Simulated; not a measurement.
This script for an active-space calculation of C2H4Ge, SMILES [CH]1=[CH][GeH2]1 with the Python package of the program (0.2.0) holds a mistake.

The script, `cas.py`:
```python
"""Static correlation in C2H4Ge: natural occupations of an active space."""

import dft as az


def main() -> None:
    geometry_ang = [
        ("C", (-0.7473, -0.5951, -0.1642)),
        ("C", (0.1318, 0.1011, -1.0851)),
        ("Ge", (0.4956, 0.3597, 0.6548)),
        ("H", (-1.6079, -1.1543, -0.0691)),
        ("H", (0.4177, 0.3013, -2.1293)),
        ("H", (-0.108, 1.5931, 1.3825)),
        ("H", (3.56289, -1.61463, 3.30735)),
    ]
    mol = az.Crystal.molecule()
    for symbol, xyz in geometry_ang:
        mol = mol.atom(symbol, xyz)

    model = mol.calculation().basis(gaussian="def2-SVP").correlation(active_electrons=4, active_orbitals=4)
    for method in [None]:
        rep = (model if method is None else model.correlation(method)).run(threads=1, pin="off").report
        space = rep["configurations"]
        state = space["states"][0]
        print(method or "casscf", f"total {rep['free_energy_ev'] / 27.211386246:.6f} Ha, active-space state {state['energy']['hartree']:.6f} Ha, mean field {rep['reference_energy_ev'] / 27.211386246:.6f} Ha")
        print("  determinants", state["n_determinants"], " natural occupations", [round(n, 3) for n in space["natural_occupations"]])


if __name__ == "__main__":
    main()
```

`python cas.py` gives:
```text
casscf total -2152.884745 Ha, active-space state -2152.884745 Ha, mean field -2152.720347 Ha
  determinants 36  natural occupations [1.905, 1.098, 0.896, 0.1]
```

The script ran to its end, but the result can't be trusted. Why?

The fault: one atom is pulled far from the rest. Mended:

```diff
--- before
+++ after
@@ -13,3 +13,3 @@
         ("H", (-0.108, 1.5931, 1.3825)),
-        ("H", (3.56289, -1.61463, 3.30735)),
+        ("H", (1.4794, -0.6738, 1.3647)),
     ]
```

With that change:

Output of `python cas.py`:
```text
casscf total -2153.015329 Ha, active-space state -2153.015329 Ha, mean field -2152.953054 Ha
  determinants 36  natural occupations [1.973, 1.912, 0.088, 0.027]
```

Reading the output:
- Total energies depend on the basis set; only differences at equal settings carry meaning.
- The geometry is a force-field or estimated start, not a minimum of this method, and the basis set is short of its limit. The active space starts as a window about the frontier orbitals and is then optimised, not chosen by chemistry.
- Timing: 5.1 s on 1 thread of Arm Neoverse V1, with other jobs on the host, peak memory 0.22 GiB.
